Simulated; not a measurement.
# Si7H20C7: the cost of one run

Method: DFT PBE, scalar-relativistic, plane waves, PAW.

2 further runs of the same task are left out: 2 set aside as unsound or not needed.

## 1. The starting structure

Symmetry: F-43m, No. 216, cubic system. The conventional cell has a = 4.380 Å, b = 4.380 Å, c = 4.380 Å, α = 90.00°, β = 90.00°, γ = 90.00°. Si (site symmetry -43m) is surrounded by 4 C at 1.90 Å. Around C (site symmetry -43m) lie 4 Si at 1.90 Å.

Structure file:

```cif
data_structure
_symmetry_space_group_name_H-M 'P 1'
_symmetry_Int_Tables_number 1
_cell_length_a 3.0969
_cell_length_b 3.0969
_cell_length_c 3.0969
_cell_angle_alpha 60.000
_cell_angle_beta 60.000
_cell_angle_gamma 60.000
_cell_volume 21.00
loop_
_atom_site_label
_atom_site_type_symbol
_atom_site_fract_x
_atom_site_fract_y
_atom_site_fract_z
_atom_site_occupancy
Si1 Si 0.00000 0.00000 0.00000 1
C1 C 0.25000 0.25000 0.25000 1
```

This cell was relaxed beforehand with the same method: volume 10.50 Å³/atom, gap on the mesh 1.37 eV.

## 2. Next: the cluster of 14 host atoms with H caps, cut as a sphere about cell point 3/8

The cluster is cut from the relaxed crystal and set in a periodic box with vacuum round it. Its excess energy counts from the bulk, -443.5801 eV an atom. Each H cap counts from half an H2 molecule (-15.872 eV in a separate run).

The cell holds 7 Si, 7 C, 20 H: a = 14.500 Å, b = 14.800 Å, c = 15.100 Å, α = 90.00°, β = 90.00°, γ = 90.00°.

## 3. Relaxing it

File input.yaml:

```yaml
crystal:
  lattice:
    - [14.5, 0.0, 0.0]
    - [0.0, 14.8, 0.0]
    - [0.0, 0.0, 15.1]
  atoms:
    - { symbol: Si, position: [0.3787675347, 0.3812249496, 0.3835847188] }
    - { symbol: C, position: [0.4542802103, 0.4552069627, 0.3110725469] }
    - { symbol: C, position: [0.4542802103, 0.4552069627, 0.6011212343] }
    - { symbol: Si, position: [0.3787675347, 0.5291889759, 0.5286090625] }
    - { symbol: Si, position: [0.6808182368, 0.5291889759, 0.5286090625] }
    - { symbol: C, position: [0.4542802103, 0.3072429364, 0.4560968906] }
    - { symbol: C, position: [0.4542802103, 0.6031709891, 0.4560968906] }
    - { symbol: Si, position: [0.5297928858, 0.3812249496, 0.5286090625] }
    - { symbol: Si, position: [0.5297928858, 0.6771530023, 0.5286090625] }
    - { symbol: C, position: [0.3032548592, 0.4552069627, 0.4560968906] }
    - { symbol: C, position: [0.6053055613, 0.4552069627, 0.4560968906] }
    - { symbol: Si, position: [0.5297928858, 0.5291889759, 0.3835847188] }
    - { symbol: Si, position: [0.5297928858, 0.5291889759, 0.6736334062] }
    - { symbol: C, position: [0.6053055613, 0.6031709891, 0.6011212343] }
    - { symbol: H, position: [0.3194398174, 0.3230998211, 0.3266143942] }
    - { symbol: H, position: [0.4108793969, 0.4977280299, 0.2693962692] }
    - { symbol: H, position: [0.4976810236, 0.4126858956, 0.2693962692] }
    - { symbol: H, position: [0.4108793969, 0.4126858956, 0.6427975121] }
    - { symbol: H, position: [0.3194398174, 0.5873141044, 0.5855793871] }
    - { symbol: H, position: [0.7401459541, 0.4710638475, 0.5855793871] }
    - { symbol: H, position: [0.7401459541, 0.5873141044, 0.4716387379] }
    - { symbol: H, position: [0.4108793969, 0.2647218693, 0.4977731683] }
    - { symbol: H, position: [0.4976810236, 0.2647218693, 0.4144206129] }
    - { symbol: H, position: [0.4108793969, 0.6456920562, 0.4144206129] }
    - { symbol: H, position: [0.5891206031, 0.3230998211, 0.5855793871] }
    - { symbol: H, position: [0.4704651685, 0.7352781307, 0.5855793871] }
    - { symbol: H, position: [0.5891206031, 0.7352781307, 0.4716387379] }
    - { symbol: H, position: [0.2598540459, 0.4126858956, 0.4977731683] }
    - { symbol: H, position: [0.2598540459, 0.4977280299, 0.4144206129] }
    - { symbol: H, position: [0.6487063746, 0.4126858956, 0.4144206129] }
    - { symbol: H, position: [0.5891206031, 0.5873141044, 0.3266143942] }
    - { symbol: H, position: [0.4704651685, 0.5873141044, 0.7306037308] }
    - { symbol: H, position: [0.5891206031, 0.4710638475, 0.7306037308] }
    - { symbol: H, position: [0.6487063746, 0.6456920562, 0.6427975121] }
basis:
  ecutwfc: 420
kpoints:
  mp_grid: { grid: [1, 1, 1] }
hamiltonian:
  xc: pbe
scf:
  occupations: { method: gaussian, width: 0.05 }
output:
  forces: true
  eigenvalues: true
  populations: true
  write_density: true
  write_potential: true
  elf: true
  volumetric_format: npy
relax:
  adjacent_minimum: "off"
  f_tol: 0.03
  max_steps: 40
```

The run is started by

```console
$ dft run input.yaml --threads 4 --pin off --max-ram 11264MiB --backend cpu --events-out ev --progress --plain --runs-dir out
```

Q: Estimate wall time and peak memory on 4 threads of Arm Neoverse V2, shared host.

About 28 s, with a peak of 1.7 GiB.
